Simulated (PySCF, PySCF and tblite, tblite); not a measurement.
# C₇H₈O₂: telling isomers apart by computed NMR, part 4 of 4

PySCF and tblite. Atoms count from 0. The steps go on from the part before.

## (19) Single-point energy, isomer D, conformer 1: OPBE/cc-pVDZ in chloroform

What the job is given:

```
{"job": {"xc": "OPBE", "basis": "cc-pVDZ", "solvent": "chloroform", "kind": "sp"}, "charge": 0, "multiplicity": 1}
C      2.553613    -0.212151    -0.138407
C      1.185606     0.309508    -0.487110
O      0.927901     0.862322    -1.523427
C      0.131883     0.040104     0.565353
C     -0.242789    -1.465302     0.744256
O      0.416117    -2.415241     1.038666
C     -1.609315    -1.159203     0.322723
C     -1.318574     0.144443     0.115688
C     -2.026251     1.311483    -0.442601
H      3.235282    -0.055436    -0.971488
H      2.928512     0.300909     0.746356
H      2.483000    -1.275254     0.093648
H      0.384427     0.540622     1.502599
H     -2.494901    -1.761438     0.193798
H     -1.506090     1.627717    -1.350148
H     -1.993160     2.145853     0.259981
H     -3.062257     1.073095    -0.679797
```

Output:

```text
coarse grid: 14736 points
cycle   1  E = -421.5926854033  dE =  1.349e+00  |g| = 1.080e+00  |ddm| = 8.190e+00
cycle   2  E = -420.3574536703  dE =  1.235e+00  |g| = 2.623e+00  |ddm| = 4.909e+00
cycle   3  E = -421.7874478151  dE = -1.430e+00  |g| = 4.062e-01  |ddm| = 3.688e+00
cycle   4  E = -421.8282513047  dE = -4.080e-02  |g| = 1.072e-01  |ddm| = 7.971e-01
cycle   5  E = -421.8290025046  dE = -7.512e-04  |g| = 9.426e-02  |ddm| = 2.501e-01
cycle   6  E = -421.8310921975  dE = -2.090e-03  |g| = 1.607e-02  |ddm| = 1.372e-01
cycle   7  E = -421.8311416456  dE = -4.945e-05  |g| = 6.229e-03  |ddm| = 2.742e-02
cycle   8  E = -421.8311497341  dE = -8.088e-06  |g| = 2.417e-03  |ddm| = 1.052e-02
final grid: 143848 points
cycle   9  E = -421.8305396136  dE =  1.197e-04  |g| = 3.901e-02  |ddm| = 1.507e-01
cycle  10  E = -421.8284498064  dE =  2.090e-03  |g| = 1.082e-01  |ddm| = 1.704e-01
cycle  11  E = -421.8308468842  dE = -2.397e-03  |g| = 5.590e-03  |ddm| = 1.259e-01
cycle  12  E = -421.8308541862  dE = -7.302e-06  |g| = 1.403e-03  |ddm| = 9.806e-03
cycle  13  E = -421.8308546338  dE = -4.477e-07  |g| = 4.528e-04  |ddm| = 2.487e-03
cycle  14  E = -421.8308546797  dE = -4.588e-08  |g| = 1.744e-04  |ddm| = 7.966e-04
cycle  15  E = -421.8308546860  dE = -6.287e-09  |g| = 5.665e-05  |ddm| = 2.909e-04
cycle  16  E = -421.8308546867  dE = -6.785e-10  |g| = 2.026e-05  |ddm| = 9.906e-05
converged SCF energy = -421.8308546867
```

Wall time 10 s (1 thread of Intel Xeon Gold 6455B, shared host).

Key values: HOMO -5.37 eV, LUMO -2.17 eV; dipole 3.02 D.

## (20) Boltzmann average, isomer D: properties at BP86/pcSseg-1 in chloroform

What the job is given:

```
{"job": {"study": "conf", "smiles": "CC(=O)[C@@H]1C(=O)C=C1C", "search": {"seed": 7171, "n_embed": 60, "ff_keep": 14, "window": 2.5, "nmax": 3, "temps": [250, 298.15, 350], "t_ref": 298.15, "order": 0.001}, "level": {"nmr": {"xc": "BP86", "basis": "pcSseg-1", "solvent": "chloroform", "grid": 1}, "sp": {"xc": "OPBE", "basis": "cc-pVDZ", "solvent": "chloroform"}, "alter": {"geometry": "GFN1-xTB"}, "change": "BP86/pcSseg-1; solvent chloroform; energies OPBE/cc-pVDZ; grid level 1; GFN1-xTB geometries"}, "kind": "conf"}, "charge": 0, "multiplicity": 1}
C      2.553613    -0.212151    -0.138407
C      1.185606     0.309508    -0.487110
O      0.927901     0.862322    -1.523427
C      0.131883     0.040104     0.565353
C     -0.242789    -1.465302     0.744256
O      0.416117    -2.415241     1.038666
C     -1.609315    -1.159203     0.322723
C     -1.318574     0.144443     0.115688
C     -2.026251     1.311483    -0.442601
H      3.235282    -0.055436    -0.971488
H      2.928512     0.300909     0.746356
H      2.483000    -1.275254     0.093648
H      0.384427     0.540622     1.502599
H     -2.494901    -1.761438     0.193798
H     -1.506090     1.627717    -1.350148
H     -1.993160     2.145853     0.259981
H     -3.062257     1.073095    -0.679797
```

Output:

```text
conformer  sym    E(xTB)   E(DFT)   G(298.15 K)  weight  dipole/D
    1     C1      0.000    0.000    0.000   1.0000    3.019

mean shielding (ppm) by class
class atoms           250 K   298.15 K      350 K
  0 C  0             148.38     148.38     148.38
  1 C  1            -26.657    -26.657    -26.657
  2 O  2           -264.009   -264.009   -264.009
  3 C  3            102.611    102.611    102.611
  4 C  4             -2.926     -2.926     -2.926
  5 O  5           -185.293   -185.293   -185.293
  6 C  6             44.349     44.349     44.349
  7 C  7            -11.517    -11.517    -11.517
  8 C  8             158.98     158.98     158.98
  9 H  9,10,11       29.295     29.295     29.295
 10 H  12            27.266     27.266     27.266
 11 H  13            25.532     25.532     25.532
 12 H  14,15,16      28.753     28.753     28.753
```

It took 23 s on 1 thread of Intel Xeon Gold 6455B, shared host. This counts the runs that the step sums up.

Against the first level, at 298 K (shieldings, ppm; largest changes first):

| atoms | PBE0/pcSseg-1 in chloroform | BP86/pcSseg-1 in chloroform | change |
| --- | --- | --- | --- |
| O2 | -275.3 | -264.0 | +11.2 |
| C8 | 166.2 | 159.0 | -7.2 |
| C0 | 154.1 | 148.4 | -5.7 |
| C3 | 108.2 | 102.6 | -5.6 |
| C7 | -7.5 | -11.5 | -4.0 |
| O5 | -187.6 | -185.3 | +2.3 |
| C4 | -1.0 | -2.9 | -1.9 |
| C6 | 46.2 | 44.3 | -1.9 |
| C1 | -26.1 | -26.7 | -0.5 |
| H14, H15, H16 | 28.93 | 28.75 | -0.18 |

Weights: from PBE0/pcSseg-1 in chloroform energies 1: 100 %; from OPBE/cc-pVDZ in chloroform energies 1: 100 % (with a dispersion term where the level has one and the same thermal terms, so they don't follow from the SCF energies alone). Times: 48 s and 23 s.

## (21) The test of assignment

What the job is given:

```
{"job": {"study": "set", "relation": "constitutional isomers", "members": [{"smiles": "[CH3:1][c:2]1[o:3][cH:4][cH:5][c:6](=[O:7])[c:8]1[CH3:9]"}, {"smiles": "[CH3:1][c:2]1[cH:3][c:4](=[O:5])[cH:6][c:7]([CH3:8])[o:9]1"}, {"smiles": "[CH3:1][c:2]1[cH:3][c:4]([CH3:5])[o:6][c:7](=[O:8])[cH:9]1"}, {"smiles": "[CH3:1][C:2](=[O:3])[C@@H:4]1[C:5](=[O:6])[CH:7]=[C:8]1[CH3:9]"}], "charge": 0, "search": {"seed": 7171, "n_embed": 60, "ff_keep": 14, "window": 2.5, "nmax": 3, "temps": [250, 298.15, 350], "t_ref": 298.15, "order": 0.001}, "level": {"nmr": {"xc": "PBE0", "basis": "pcSseg-1", "solvent": "chloroform"}, "j": {"xc": "B3LYP", "basis": {"default": "6-31G*", "H": "pcJ-1"}, "nuclei": ["H", "F", "P", "Si", "B"]}}, "dp4": {"C": [1.5, 10], "H": [0.15, 10]}, "second_levels": [{"nmr": {"xc": "BP86", "basis": "pcSseg-1", "solvent": "chloroform", "grid": 1}, "wide": true, "sp": {"xc": "OPBE", "basis": "cc-pVDZ", "solvent": "chloroform"}, "alter": {"geometry": "GFN1-xTB"}, "change": "BP86/pcSseg-1; solvent chloroform; energies OPBE/cc-pVDZ; grid level 1; GFN1-xTB geometries"}], "kind": "set"}, "charge": 0, "multiplicity": 1}
C     -1.394695    -1.636917     0.107338
C     -0.171919    -0.781399     0.013461
O      0.970298    -1.505608    -0.070827
C      2.133842    -0.850647    -0.159003
C      2.243663     0.484733    -0.169020
C      1.059486     1.333626    -0.081083
O      1.101847     2.553633    -0.084397
C     -0.191681     0.569885     0.012174
C     -1.470184     1.340231     0.105478
H     -1.107519    -2.684502     0.090599
H     -2.064607    -1.434162    -0.726373
H     -1.935537    -1.426935     1.028384
H      2.972837    -1.530245    -0.220576
H      3.206928     0.961250    -0.241999
H     -1.997773     1.112321     1.030485
H     -2.130263     1.105694    -0.728391
H     -1.231722     2.401074     0.083839
```

Output:

```text
isomer  G rel   conformers  SMILES
A    12.354      1   Cc1occc(=O)c1C
B     8.411      1   Cc1cc(=O)cc(C)o1
C     0.000      1   Cc1cc(C)oc(=O)c1
D    29.025      1   CC(=O)[C@@H]1C(=O)C=C1C

signals of isomer D at the second level: probabilities [0.0, 0.0, 0.0, 1.0]
```

The 4 candidates (constitutional isomers), with energies and dipoles from their ensembles above, at 298 K; shieldings at PBE0/pcSseg-1 in chloroform:

```
isomer                   SMILES  conformers     ΔE     ΔG  μ rms (D)
     A           Cc1occc(=O)c1C           1  11.90  12.35       5.35
     B         Cc1cc(=O)cc(C)o1           1   8.13   8.41       6.24
     C         Cc1cc(C)oc(=O)c1           1   0.00   0.00       6.73
     D  CC(=O)[C@@H]1C(=O)C=C1C           1  30.70  29.02       3.80
```

Energies in kcal/mol.

The signals of isomer D, computed at a second level (BP86/pcSseg-1 in chloroform on GFN1-xTB geometries), stand in for a spectrum. The test takes 7 C values, 8 H values (hydrogens on carbon alone). Each candidate's shieldings are matched to them as sorted lists by a straight-line fit, or by a shift alone where signals are few or close (slope 1; a small slope inflates the errors), and the errors are weighed by Student-t tails (C: width 1.5 ppm, H: width 0.15 ppm).

```csv
candidate,C slope,C mean error,C largest,H slope,H mean error,H largest,P(C),P(H),P(all)
A,0.86,17.1,54.3,1.75,0.22,0.63,0.0,0.0,0.0
B,0.85,15.4,48.7,1.23,0.42,1.24,0.0,0.0,0.0
C,0.80,14.3,44.0,1.23,0.37,1.21,0.0,0.0,0.0
D,1.03,0.9,2.1,1.00,0.07,0.09,100.0,100.0,100.0
```

Errors in ppm, probabilities in per cent.

## (22) What came out

The summary covers parts 1 to 4.

```
                                                         quantity                                                  value
                                             conformers, isomer A   1; the first in weight is no. 1 (Cs), 100 % at 298 K
                                root-mean-square dipole, isomer A                                                 5.35 D
      averaged ¹³C shifts, isomer A (PBE0/pcSseg-1 in chloroform)       179.7, 170.5, 162.2, 131.3, 123.2, 21.6, 9.8 ppm
       averaged ¹H shifts, isomer A (PBE0/pcSseg-1 in chloroform)                             8.02, 6.52, 2.46, 2.01 ppm
                                             conformers, isomer B  1; the first in weight is no. 1 (C2v), 100 % at 298 K
                                root-mean-square dipole, isomer B                                                 6.24 D
      averaged ¹³C shifts, isomer B (PBE0/pcSseg-1 in chloroform)                          182.4, 174.0, 121.7, 23.6 ppm
       averaged ¹H shifts, isomer B (PBE0/pcSseg-1 in chloroform)                                         6.25, 2.40 ppm
                                             conformers, isomer C   1; the first in weight is no. 1 (Cs), 100 % at 298 K
                                root-mean-square dipole, isomer C                                                 6.73 D
      averaged ¹³C shifts, isomer C (PBE0/pcSseg-1 in chloroform)      172.6, 167.6, 166.6, 115.4, 112.2, 24.5, 24.0 ppm
       averaged ¹H shifts, isomer C (PBE0/pcSseg-1 in chloroform)                             6.16, 6.15, 2.41, 2.27 ppm
                                             conformers, isomer D   1; the first in weight is no. 1 (C1), 100 % at 298 K
                                root-mean-square dipole, isomer D                                                 3.80 D
      averaged ¹³C shifts, isomer D (PBE0/pcSseg-1 in chloroform)       213.7, 195.1, 188.6, 141.4, 79.4, 33.5, 21.4 ppm
       averaged ¹H shifts, isomer D (PBE0/pcSseg-1 in chloroform)                             6.09, 4.43, 2.77, 2.39 ppm
                                            lowest in free energy                                               isomer C
signals of D (BP86/pcSseg-1 in chloroform on GFN1-xTB geometries)                                      best fit D, 100 %
```

In words: The search found one conformer for isomer A in the window, so the averages are its own values. The search found one conformer for isomer B in the window, so the averages are its own values. The search found one conformer for isomer C in the window, so the averages are its own values. The search found one conformer for isomer D in the window, so the averages are its own values. Going from PBE0/pcSseg-1 in chloroform to BP86/pcSseg-1 in chloroform moves O2 of isomer D most, by 11.2 ppm of raw shielding (the geometries differ too). The test names the right isomer, D, with 100 %. The stand-in spectrum is computed, so it shares conformers and some errors with the candidates; a measured one would test harder.
